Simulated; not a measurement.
# Hf2AlN3: what a guessed cell relaxes into, part 2 of 3

The task: take a trial cell of Hf2AlN3 to zero force and stress.

DFT PBE, scalar-relativistic, plane waves, PAW. The steps go on from the part before.

## (3) Rough relaxation on the coarse mesh

input.yaml reads:

```yaml
crystal:
  lattice:
    - [-1.7159923, 1.7159923, 7.28033873]
    - [1.7159923, -1.7159923, 7.28033873]
    - [1.7159923, 1.7159923, -7.28033873]
  atoms:
    - { symbol: Hf, position: [0.33333333, 0.33333333, 0.0] }
    - { symbol: Hf, position: [0.66666667, 0.66666667, 0.0] }
    - { symbol: Al, position: [0.0, 0.0, 0.0] }
    - { symbol: "N", position: [0.83333333, 0.83333333, 0.0] }
    - { symbol: "N", position: [0.16666667, 0.16666667, 0.0] }
    - { symbol: "N", position: [0.5, 0.5, 0.0] }
basis:
  ecutwfc: 420
kpoints:
  mp_grid: { grid: [8, 8, 8] }
hamiltonian:
  xc: pbe
scf:
  occupations: { method: gaussian, width: 0.1 }
  lower_state_search: "off"
output:
  forces: true
  stress: true
  eigenvalues: true
relax:
  adjacent_minimum: "off"
  f_tol: 0.04
  max_steps: 70
  cell: { stress_tol: 0.4 }
```

Command:

```sh
> dft run input.yaml --threads 1 --pin off --max-ram 2560MiB --backend cpu --events-out ev --progress --plain --runs-dir out
```

Standard output:

```text
Warning: RAYON_NUM_THREADS=1 ignored (pool sized by the plan → 1); use --threads N
basis.fft_grid_basis auto: the FFT boxes are laid along the combinations [[1, 0, 1], [0, 1, 1], [0, 0, 1]] of the cell's own vectors, 3.432, 3.432 and 7.674 Å long. The dense box has 24×24×54 points. Along the cell's own vectors, as sized, it would have 54×54×54, 5.06 times as many. Of the 16 symmetry operations that the crystal satisfies within crystal.symmetry.tolerance (time reversal apart; of a slab, those that keep its plane) the dense box along the cell's own vectors carries 16, and the one as laid loses 12 of those. basis.fft_grid_basis: typed keeps the cell's own vectors: state it where this run's energies or levels are differenced outside the engine with another run's, or held beside a run that keeps those vectors.
Engine: dft, x86_64-unknown-linux-gnu
Pseudopotentials: kind: paw
Pseudopotential: Hf, paw, valence charge 26, recommended cutoff 420 eV (normal), Hf.paw
Pseudopotential: Al, paw, valence charge 3, recommended cutoff 420 eV (normal), Al.paw
Pseudopotential: N, paw, valence charge 5, recommended cutoff 420 eV (normal), N.paw
Functional definition: PBE
  parameter kappa = 0.804
  parameter beta = 0.06672455060314922
  exchange = pbe_x(kappa = kappa, mu = beta*pi^2/3)
  correlation = pbe_c(beta = beta)
Crystal: 6 atoms, lattice volume = 85.752 Å³
Basis set: ecut = 420 eV, 1657 PW (Γ), FFT grids on a1+a3, a2+a3, a3, exchange–correlation on 48×48×108 points (8 copies of the dense FFT grid, shifted against one another)
Bands: 42, of which v1, the nominal top of the filled ones, is band 35 counted from 1 (34 counted from 0)
Symmetry: 16 space group operations
Space group: I4/mmm (ITA 139), of the structure as read, at distance tolerance 4.4e-5 Å
k-points: 59 of 512
Non-local potential: Hf, projectors of the file, l = 0: 3, l = 1: 2, l = 2: 2, l = 3: 3
Non-local potential: Al, projectors of the file, l = 0: 2, l = 1: 2, l = 2: 1
Non-local potential: N, projectors of the file, l = 0: 2, l = 1: 2, l = 2: 1
PAW form: soft (Blöchl's): semilocal exchange-correlation on the pseudo side does not see the compensation charge
PAW one-centre angular grid: Hf, 590 points (default); XC on 64 Gauss nodes
PAW one-centre angular grid: Al, 110 points (default); XC on 64 Gauss nodes
PAW one-centre angular grid: N, 110 points (default); XC on 64 Gauss nodes
Initial density: superposition of atomic densities (neutral atoms: chi_scale 0, normalization atom), corrected by the library's trained network
Initial wavefunctions: pseudopotential atomic-orbital guess
Functional: x = pbe(κ = 0.804, μ = 0.2195149727645171), c = pbe(β = 0.06672455060314922)
SCF iter   1: F=—  HF=-33137.312417 eV  |F-HF|=—  |Δ(HF+E_count)|=         —  Δρ=2.73e-3  dr2=9.10e-3  ethr=1.77e-3  ⟨swp⟩=4.9  Hψ=8062  notcnv=0
preconditioner: auto → Kerker (q_TF=auto, 2.638 Å⁻¹)  [metal: Δε(μ)=0.008 eV  Ē_g=16.207 eV  σ=0.100 eV  W_gap=0.04  n_scr=26 (ndim 8)  ℏωp=32.6 eV  f_vac=0.000  D(μ)=2.70/eV (n_scr^D=20)]
SCF iter   2: F=—  HF=-33137.311906 eV  |F-HF|=—  |Δ(HF+E_count)|=   5.11e-4  Δρ=1.49e-3  dr2=2.17e-3  ethr=1.30e-5  ⟨swp⟩=2.0  Hψ=3711  notcnv=0
SCF iter   3: F=—  HF=-33137.311733 eV  |F-HF|=—  |Δ(HF+E_count)|=   1.73e-4  Δρ=6.45e-4  dr2=8.37e-4  ethr=3.10e-6  ⟨swp⟩=1.7  Hψ=2866  notcnv=0
SCF iter   4: F=—  HF=-33137.311653 eV  |F-HF|=—  |Δ(HF+E_count)|=   8.00e-5  Δρ=1.82e-4  dr2=9.43e-5  ethr=1.20e-6  ⟨swp⟩=2.7  Hψ=4077  notcnv=0
SCF iter   5: F=—  HF=-33137.311740 eV  |F-HF|=—  |Δ(HF+E_count)|=   8.63e-5  Δρ=1.00e-4  dr2=1.94e-5  ethr=1.35e-7  ⟨swp⟩=2.0  Hψ=3771  notcnv=0
SCF iter   6: F=—  HF=-33137.311733 eV  |F-HF|=—  |Δ(HF+E_count)|=   6.35e-6  Δρ=4.04e-5  dr2=2.89e-6  ethr=2.78e-8  ⟨swp⟩=2.0  Hψ=3821  notcnv=0
SCF iter   7: F=—  HF=-33137.311733 eV  |F-HF|=—  |Δ(HF+E_count)|=   2.37e-7  Δρ=2.14e-5  dr2=4.39e-7  ethr=4.13e-9  ⟨swp⟩=2.0  Hψ=2964  notcnv=0
SCF iter   8: F=-33137.311733 eV  HF=-33137.311733 eV  |F-HF|=6.14e-8  |Δ(HF+E_count)|=   8.65e-8  Δρ=6.55e-6  dr2=8.16e-8  ethr=1.43e-10  ⟨swp⟩=7.9  Hψ=9619  notcnv=0
SCF 1 converged in 8 iterations: F = -33137.311733 eV  dr2 = 8.16e-8
relax step   1: F+E_penalty+E_count = -33137.31173277 eV  Δ(F+E_penalty+E_count) = +0.000e0 eV  max|allowed force component| = 2.706e-1 eV/Å  Δτ_max = 0.0000 Å  P = -33.885 GPa  Ω = 85.752 Å³  (8 SCF iters, dr2 threshold 1.00e-7 eV, accepted)
Crystal: 6 atoms, lattice volume = 74.428 Å³
Basis set: ecut = 420 eV, 1491 PW (Γ), FFT grids on a1+a3, a2+a3, a3, exchange–correlation on 48×48×108 points (8 copies of the dense FFT grid, shifted against one another)
Initial density: handed on by an earlier stage of this run
Initial wavefunctions: those handed on with the density
iter 1 solved again at ethr=1.41e-3 eV; its pass at ethr=3.10e-3 eV (dr2=9.89e-1 eV) is discarded
SCF iter   1: F=—  HF=-33139.583223 eV  |F-HF|=—  |Δ(HF+E_count)|=         —  Δρ=1.76e-2  dr2=9.89e-1  ethr=1.41e-3  ⟨swp⟩=1.0  Hψ=12014  notcnv=0
preconditioner: auto → Kerker (q_TF=auto, 2.701 Å⁻¹)  [metal: Δε(μ)=0.036 eV  Ē_g=16.709 eV  σ=0.100 eV  W_gap=0.20  n_scr=22 (ndim 8)  ℏωp=35.0 eV  f_vac=0.000  D(μ)=2.04/eV (n_scr^D=12)]
SCF iter   2: F=—  HF=-33139.476758 eV  |F-HF|=—  |Δ(HF+E_count)|=   1.06e-1  Δρ=1.02e-2  dr2=5.22e-1  ethr=1.41e-3  ⟨swp⟩=2.0  Hψ=2791  notcnv=0
SCF iter   3: F=—  HF=-33139.386087 eV  |F-HF|=—  |Δ(HF+E_count)|=   9.07e-2  Δρ=5.82e-3  dr2=8.50e-2  ethr=7.45e-4  ⟨swp⟩=2.2  Hψ=3362  notcnv=0  defer=51
SCF iter   4: F=—  HF=-33139.370751 eV  |F-HF|=—  |Δ(HF+E_count)|=   1.53e-2  Δρ=1.97e-3  dr2=3.36e-3  ethr=1.21e-4  ⟨swp⟩=2.0  Hψ=3311  notcnv=0  defer=57
SCF iter   5: F=—  HF=-33139.370560 eV  |F-HF|=—  |Δ(HF+E_count)|=   1.91e-4  Δρ=7.25e-4  dr2=1.80e-3  ethr=4.80e-6  ⟨swp⟩=2.0  Hψ=4581  notcnv=0  defer=54
SCF iter   6: F=—  HF=-33139.370319 eV  |F-HF|=—  |Δ(HF+E_count)|=   2.41e-4  Δρ=3.86e-4  dr2=1.10e-4  ethr=2.56e-6  ⟨swp⟩=2.0  Hψ=4458  notcnv=0  defer=54
SCF iter   7: F=—  HF=-33139.370140 eV  |F-HF|=—  |Δ(HF+E_count)|=   1.80e-4  Δρ=1.75e-4  dr2=3.60e-5  ethr=1.57e-7  ⟨swp⟩=2.0  Hψ=4376  notcnv=0  defer=54
SCF iter   8: F=—  HF=-33139.370126 eV  |F-HF|=—  |Δ(HF+E_count)|=   1.39e-5  Δρ=8.96e-5  dr2=1.43e-5  ethr=5.14e-8  ⟨swp⟩=2.0  Hψ=4469  notcnv=0  defer=54
SCF iter   9: F=—  HF=-33139.370123 eV  |F-HF|=—  |Δ(HF+E_count)|=   2.65e-6  Δρ=3.34e-5  dr2=2.70e-6  ethr=2.04e-8  ⟨swp⟩=2.0  Hψ=3329  notcnv=0  defer=55
SCF iter  10: F=-33139.370123 eV  HF=-33139.370123 eV  |F-HF|=5.37e-8  |Δ(HF+E_count)|=   4.83e-7  Δρ=9.87e-6  dr2=6.83e-8  ethr=8.57e-10  ⟨swp⟩=9.4  Hψ=10950  notcnv=0
the search or the solves at the SCF's close seem to have found levels that the self-consistency loop had missed (the run counts 3). By its estimate they hold under 1e-12 electrons; where the run keeps them, the occupations were computed again with them
SCF 2 converged in 10 iterations: F = -33139.370123 eV  dr2 = 6.83e-8
relax step   2: F+E_penalty+E_count = -33139.37012256 eV  Δ(F+E_penalty+E_count) = -2.058e0 eV  max|allowed force component| = 1.101e0 eV/Å  Δτ_max = 0.0130 Å  P = -20.639 GPa  Ω = 74.428 Å³  energy of the carried Pulay correction = +2.429e-2 eV  (10 SCF iters, dr2 threshold 6.00e-7 eV, accepted)
Crystal: 6 atoms, lattice volume = 63.547 Å³
Basis set: ecut = 420 eV, 1259 PW (Γ), FFT grids on a1+a3, a2+a3, a3, exchange–correlation on 48×48×108 points (8 copies of the dense FFT grid, shifted against one another)
iter 1 solved again at ethr=1.89e-3 eV; its pass at ethr=3.10e-3 eV (dr2=1.33e0 eV) is discarded
SCF iter   1: F=—  HF=-33140.662936 eV  |F-HF|=—  |Δ(HF+E_count)|=         —  Δρ=2.61e-2  dr2=1.33e0  ethr=1.89e-3  ⟨swp⟩=1.2  Hψ=12442  notcnv=0
preconditioner: auto → Kerker (q_TF=auto, 2.773 Å⁻¹)  [metal: Δε(μ)=0.073 eV  Ē_g=17.280 eV  σ=0.100 eV  W_gap=0.39  n_scr=20 (ndim 8)  ℏωp=37.8 eV  f_vac=0.000  D(μ)=0.70/eV (n_scr^D=2)]
SCF iter   2: F=—  HF=-33140.517226 eV  |F-HF|=—  |Δ(HF+E_count)|=   1.46e-1  Δρ=1.40e-2  dr2=7.23e-1  ethr=1.89e-3  ⟨swp⟩=2.1  Hψ=2887  notcnv=0
SCF iter   3: F=—  HF=-33140.395187 eV  |F-HF|=—  |Δ(HF+E_count)|=   1.22e-1  Δρ=7.49e-3  dr2=1.90e-1  ethr=1.03e-3  ⟨swp⟩=2.6  Hψ=3410  notcnv=0  defer=72
SCF iter   4: F=—  HF=-33140.353292 eV  |F-HF|=—  |Δ(HF+E_count)|=   4.19e-2  Δρ=3.49e-3  dr2=1.59e-2  ethr=2.72e-4  ⟨swp⟩=2.3  Hψ=4321  notcnv=0  defer=108
SCF iter   5: F=—  HF=-33140.345596 eV  |F-HF|=—  |Δ(HF+E_count)|=   7.70e-3  Δρ=2.43e-3  dr2=5.26e-3  ethr=2.27e-5  ⟨swp⟩=2.1  Hψ=4712  notcnv=0  defer=105
SCF iter   6: F=—  HF=-33140.344043 eV  |F-HF|=—  |Δ(HF+E_count)|=   1.55e-3  Δρ=8.93e-4  dr2=7.55e-4  ethr=7.51e-6  ⟨swp⟩=2.0  Hψ=3789  notcnv=0  defer=105
SCF iter   7: F=—  HF=-33140.343844 eV  |F-HF|=—  |Δ(HF+E_count)|=   2.00e-4  Δρ=2.78e-4  dr2=4.23e-5  ethr=1.08e-6  ⟨swp⟩=2.1  Hψ=3876  notcnv=0  defer=105
SCF iter   8: F=—  HF=-33140.343749 eV  |F-HF|=—  |Δ(HF+E_count)|=   9.49e-5  Δρ=1.35e-4  dr2=1.57e-5  ethr=6.04e-8  ⟨swp⟩=2.0  Hψ=4472  notcnv=0  defer=105
SCF iter   9: F=—  HF=-33140.343744 eV  |F-HF|=—  |Δ(HF+E_count)|=   5.34e-6  Δρ=4.32e-5  dr2=1.20e-6  ethr=2.24e-8  ⟨swp⟩=2.0  Hψ=3898  notcnv=0  defer=105
SCF iter  10: F=-33140.343744 eV  HF=-33140.343744 eV  |F-HF|=1.06e-7  |Δ(HF+E_count)|=   7.48e-8  Δρ=1.10e-5  dr2=9.96e-8  ethr=8.57e-10  ⟨swp⟩=9.7  Hψ=11385  notcnv=0
the search or the solves at the SCF's close seem to have found levels that the self-consistency loop had missed (the run counts 2). By its estimate they hold under 1e-12 electrons; where the run keeps them, the occupations were computed again with them
SCF 3 converged in 10 iterations: F = -33140.343744 eV  dr2 = 9.96e-8
relax step   3: F+E_penalty+E_count = -33140.34374353 eV  Δ(F+E_penalty+E_count) = -9.736e-1 eV  max|allowed force component| = 8.978e-1 eV/Å  Δτ_max = 0.1759 Å  P = +8.075 GPa  Ω = 63.547 Å³  energy of the carried Pulay correction = +5.111e-2 eV  (10 SCF iters, dr2 threshold 6.00e-7 eV, accepted)
[... 14 lines left out ...]
relax step   4: F+E_penalty+E_count = -33140.41314417 eV  Δ(F+E_penalty+E_count) = -6.940e-2 eV  max|allowed force component| = 4.248e-1 eV/Å  Δτ_max = 0.0531 Å  P = -0.444 GPa  Ω = 65.712 Å³  energy of the carried Pulay correction = +4.546e-2 eV  (9 SCF iters, dr2 threshold 6.00e-7 eV, accepted)
[... 12 lines left out ...]
relax step   5: F+E_penalty+E_count = -33140.42673024 eV  Δ(F+E_penalty+E_count) = -1.359e-2 eV  max|allowed force component| = 1.844e-1 eV/Å  Δτ_max = 0.0321 Å  P = -1.044 GPa  Ω = 65.779 Å³  energy of the carried Pulay correction = +4.529e-2 eV  (8 SCF iters, dr2 threshold 6.00e-7 eV, accepted)
[... 11 lines left out ...]
relax step   6: F+E_penalty+E_count = -33140.42970432 eV  Δ(F+E_penalty+E_count) = -2.974e-3 eV  max|allowed force component| = 8.963e-3 eV/Å  Δτ_max = 0.0074 Å  P = +0.074 GPa  Ω = 65.504 Å³  energy of the carried Pulay correction = +4.600e-2 eV  (6 SCF iters, dr2 threshold 6.00e-7 eV, accepted)
[... 13 lines left out ...]
relax step   7: F+E_penalty+E_count = -33140.41300055 eV  Δ(F+E_penalty+E_count) = +1.670e-2 eV  max|allowed force component| = 8.529e-3 eV/Å  Δτ_max = 0.0000 Å  P = -0.297 GPa  Ω = 65.504 Å³  stress off target by 7.05e-1 GPa  SCF on the basis re-selected at this cell (its energy is not comparable with the rows above)  (8 SCF iters)
[... 10 lines left out ...]
relax step   8: F+E_penalty+E_count = -33140.41344007 eV  Δ(F+E_penalty+E_count) = -4.395e-4 eV  max|allowed force component| = 5.250e-3 eV/Å  Δτ_max = 0.0008 Å  P = -0.014 GPa  Ω = 65.426 Å³  energy of the carried Pulay correction = +2.274e-4 eV  (5 SCF iters, dr2 threshold 6.00e-7 eV, accepted)
iter 1 solved again at ethr=2.30e-8 eV; its pass at ethr=3.10e-3 eV (dr2=1.61e-5 eV) is discarded
SCF iter   1: F=—  HF=-33140.413129 eV  |F-HF|=—  |Δ(HF+E_count)|=         —  Δρ=1.86e-5  dr2=2.79e-7  ethr=2.30e-8  ⟨swp⟩=3.3  Hψ=15182  notcnv=0
preconditioner: auto → Kerker (q_TF=auto, 2.759 Å⁻¹)  [metal: Δε(μ)=0.015 eV  Ē_g=17.115 eV  σ=0.100 eV  W_gap=0.08  n_scr=20 (ndim 8)  ℏωp=37.3 eV  f_vac=0.001  D(μ)=1.04/eV (n_scr^D=2)]
SCF iter   2: F=—  HF=-33140.413197 eV  |F-HF|=—  |Δ(HF+E_count)|=   6.86e-5  Δρ=1.05e-5  dr2=2.78e-7  ethr=3.99e-10  ⟨swp⟩=2.1  Hψ=4534  notcnv=0
SCF iter   3: F=—  HF=-33140.413197 eV  |F-HF|=—  |Δ(HF+E_count)|=   2.48e-8  Δρ=6.34e-6  dr2=1.43e-7  ethr=3.97e-10  ⟨swp⟩=1.0  Hψ=2478  notcnv=0
SCF iter   4: F=—  HF=-33140.413197 eV  |F-HF|=—  |Δ(HF+E_count)|=   3.15e-8  Δρ=2.90e-6  dr2=1.65e-8  ethr=2.04e-10  ⟨swp⟩=2.2  Hψ=3312  notcnv=0
SCF iter   5: F=—  HF=-33140.413197 eV  |F-HF|=—  |Δ(HF+E_count)|=   4.14e-9  Δρ=1.32e-6  dr2=2.21e-9  ethr=5.49e-12  ⟨swp⟩=3.5  Hψ=10889  notcnv=0
SCF iter   6: F=-33140.413197 eV  HF=-33140.413197 eV  |F-HF|=4.07e-10  |Δ(HF+E_count)|=   1.64e-9  Δρ=6.99e-7  dr2=5.18e-10  ethr=3.16e-12  ⟨swp⟩=4.3  Hψ=8506  notcnv=0
SCF 9 converged in 6 iterations: F = -33140.413197 eV  dr2 = 5.18e-10
relax step   9: F+E_penalty+E_count = -33140.41319739 eV  Δ(F+E_penalty+E_count) = +2.427e-4 eV  max|allowed force component| = 4.460e-3 eV/Å  Δτ_max = 0.0000 Å  P = -0.017 GPa  Ω = 65.426 Å³  stress off target by 1.66e-1 GPa  SCF on the basis re-selected at this cell (its energy is not comparable with the rows above)  (6 SCF iters)
basis re-selected at this cell: Δ(F+E_penalty+E_count) = +2.427e-4 eV, ΔP = -0.003 GPa vs the last step (what re-selecting the basis moved, of the pressure what is left beyond the Pulay correction that the steps carried, after the strain that the cell walked since its last selection, with what the two solves' SCF thresholds leave and, on support functions, any second-order correction that the steps lacked; it is no measure of the basis error at this ecutwfc). This SCF's stress stands 1.66e-1 GPa from its target on what of the cell is left free (relax.cell.stress_tol is 4.00e-1 GPa) and its largest allowed force component is 4.46e-3 eV/Å (relax.f_tol is 4.00e-2 eV/Å): within both
SCF converged after 6 iterations
Free energy (F): -33140.413197 eV
Harris-Foulkes:  -33140.413197 eV  (|F-HF|=4.07e-10)
Internal energy: -33140.408021 eV  (E = F + TS)
E sigma→0 (E₀):  -33140.410609 eV
Entropy (-TS):   -0.005176 eV (-0.863 meV/atom)
Fermi energy:    19.898576 eV
--- Per-component energies (eV) ---
  E_band       = 236.183417
  E_kinetic    = 1272.188589
  E_local      = -12630.477421  (includes V_loc(G=0)·N_el)
  E_nonlocal   = -2342.946592
  E_hartree    = 5975.203313
  E_xc         = -825.238803
  E_vxc        = -797.941208  (∫ρ·V_xc dr)
  E_paw        = -14704.253615  (= ΣΔE_a)
  E_vpaw       = 2784.955936  (= ΣTr[D̂ρ^β])
  E_aug_tail   = 0.000287  (compensation charges beyond the density's cutoff)
  E_ewald      = -9884.883779
  E_smearing   = -0.005176  (= −TS)
  E_closure    = -0.000000  (closes the sum)
  Σ components = -33140.413197   (vs F -33140.413197, Δ=0.00e0)
--- Forces (eV/Å), atoms counted from 1 ---
  atom   1  Hf     0.00000000     0.00000000    -0.00446025
  atom   2  Hf     0.00000000     0.00000000     0.00446025
  atom   3  Al     0.00000000     0.00000000    -0.00000000
  atom   4  N      0.00000000    -0.00000000    -0.00013724
  atom   5  N      0.00000000     0.00000000     0.00013724
  atom   6  N      0.00000000     0.00000000    -0.00000000
  max |Σ_I F_I| component: 2.60e-18 eV/Å
--- Stress (GPa, compression-positive) ---
        0.058128       0.000000      -0.000000
        0.000000       0.058128      -0.000000
        0.000000       0.000000      -0.166194
  P = ⅓ Tr σ = -0.0166 GPa (-0.166 kbar)
--- Band table (eV; the first three rows and the last of 59) ---
  k-point 0: bands = ["-42.4626", "-42.4087", "-11.5539", "-11.0913", "-11.0913", "-11.0821", "-10.9067", "-10.9067", "2.3459", "3.4975", "4.6152", "7.6140", "7.6205", "7.6205", "7.6398", "7.6561", "7.6561", "7.6755", "7.6875", "7.6875", "7.6878", "7.7002", "7.7181", "7.7188", "7.7188", "12.6660", "13.3562", "15.6900", "15.6900", "16.9147", "16.9176", "16.9176", "17.4753", "17.6553", "17.6553", "18.5466", "20.8483", "20.8483", "20.9708", "22.8838", "23.4036", "24.0277"]
  k-point 1: bands = ["-42.4508", "-42.4047", "-11.5282", "-11.2554", "-11.1721", "-11.0157", "-10.9894", "-10.9705", "2.7661", "3.8457", "4.8130", "7.6209", "7.6307", "7.6409", "7.6458", "7.6675", "7.6705", "7.6716", "7.6833", "7.6911", "7.6917", "7.7118", "7.7120", "7.7144", "7.7164", "12.6707", "12.7720", "14.8538", "15.2341", "15.2447", "15.6709", "16.4334", "17.1277", "17.1725", "18.8281", "20.1791", "20.3307", "21.6254", "21.8003", "23.4695", "24.4875", "24.7987"]
  k-point 2: bands = ["-42.4225", "-42.3954", "-11.5123", "-11.3842", "-11.3635", "-11.1872", "-11.1226", "-11.0024", "3.5951", "4.3189", "5.0861", "7.6436", "7.6483", "7.6511", "7.6618", "7.6623", "7.6743", "7.6875", "7.6892", "7.6955", "7.6974", "7.6978", "7.7018", "7.7482", "7.7581", "12.1615", "12.7849", "13.5174", "13.7060", "14.2008", "15.2184", "16.2306", "16.6356", "16.6572", "18.5112", "21.0493", "22.1125", "22.9337", "23.4479", "23.9514", "24.2715", "24.8882"]
  k-point 58: bands = ["-42.4625", "-42.4087", "-11.5324", "-11.1069", "-11.0920", "-11.0920", "-10.9059", "-10.9059", "2.8811", "3.0089", "4.4242", "7.6176", "7.6211", "7.6211", "7.6392", "7.6559", "7.6559", "7.6588", "7.6757", "7.6845", "7.6845", "7.6884", "7.7180", "7.7215", "7.7215", "13.3639", "14.3563", "15.1225", "15.8261", "15.8261", "16.7852", "16.7852", "16.8385", "17.3842", "17.3842", "18.7195", "21.7274", "21.7274", "21.9356", "22.9063", "23.1244", "23.9934"]
--- Relaxed structure (7 steps of the walk, 7 accepted, 2 SCFs on fresh bases) ---
  F+E_penalty+E_count = -33140.41319739 eV   max|allowed force component| = 4.460e-3 eV/Å   (the final SCF, on the basis selected at the relaxed cell)
  cell:  # Å, volume = 65.4265 Å³
    - [-1.5655494101079555, 1.5655494101079555, 6.673597672982221]
    - [1.5655494101079555, -1.5655494101079555, 6.673597672982221]
    - [1.5655494101079555, 1.5655494101079555, -6.673597672982221]
  atoms:
    - { symbol: Hf, position: [0.33243568537691404, 0.33243568537691404, -1.6656012745852488e-34] }
    - { symbol: Hf, position: [0.667564314623086, 0.667564314623086, -3.4002088017955362e-34] }
    - { symbol: Al, position: [4.194634662510414e-19, 4.1946346625104126e-19, -1.822526769792454e-34] }
    - { symbol: N, position: [0.8486338402721241, 0.8486338402721241, -2.8050079110366443e-34] }
    - { symbol: N, position: [0.1513661597278761, 0.1513661597278761, 5.7902956395259e-35] }
    - { symbol: N, position: [0.5000000000000001, 0.5000000000000001, -2.8852809166037084e-34] }
```

It took 1.8 min on 1 thread of Intel Xeon Platinum 8259CL at 2.50GHz (Skylake/Cascade Lake), shared host; peak memory 0.53 GiB.

Relaxation path:

| step | energy from step 1 (eV/cell) | largest force component (eV/Å) | pressure (GPa) | volume (Å³) |
| --- | --- | --- | --- | --- |
| 1 | 0.0000 | 0.2706 | -33.88 | 85.75 |
| 2 | -2.0584 | 1.1014 | -20.64 | 74.43 |
| 3 | -3.0320 | 0.8978 | 8.07 | 63.55 |
| 4 | -3.1014 | 0.4248 | -0.44 | 65.71 |
| 5 | -3.1150 | 0.1844 | -1.04 | 65.78 |
| 6 | -3.1180 | 0.0090 | 0.07 | 65.50 |
| 7 | -3.1013 | 0.0085 | -0.30 | 65.50 |
| 8 | -3.1017 | 0.0053 | -0.01 | 65.43 |
| 9 | -3.1015 | 0.0045 | -0.02 | 65.43 |

Step 1 is the start. Steps 7, 9 each repeat the geometry before them on a plane-wave basis chosen anew, so the energy can jump there without any move.

Lengths and angles in the start's conventional setting:

|  | before | after | change |
| --- | --- | --- | --- |
| a (Å) | 3.432 | 3.131 | -8.8 % |
| b (Å) | 3.432 | 3.131 | -8.8 % |
| c (Å) | 14.561 | 13.347 | -8.3 % |
| volume (Å³/atom) | 14.29 | 10.90 | -23.7 % |
| shortest distance (Å) | 2.427 | 2.020 | -16.7 % |
| space group (0.01 Å) | I4/mmm | I4/mmm | same |

The run keeps the 16 symmetry operations of the start, so it could not have lowered the symmetry.

(Part 2 of 3 ends here.)
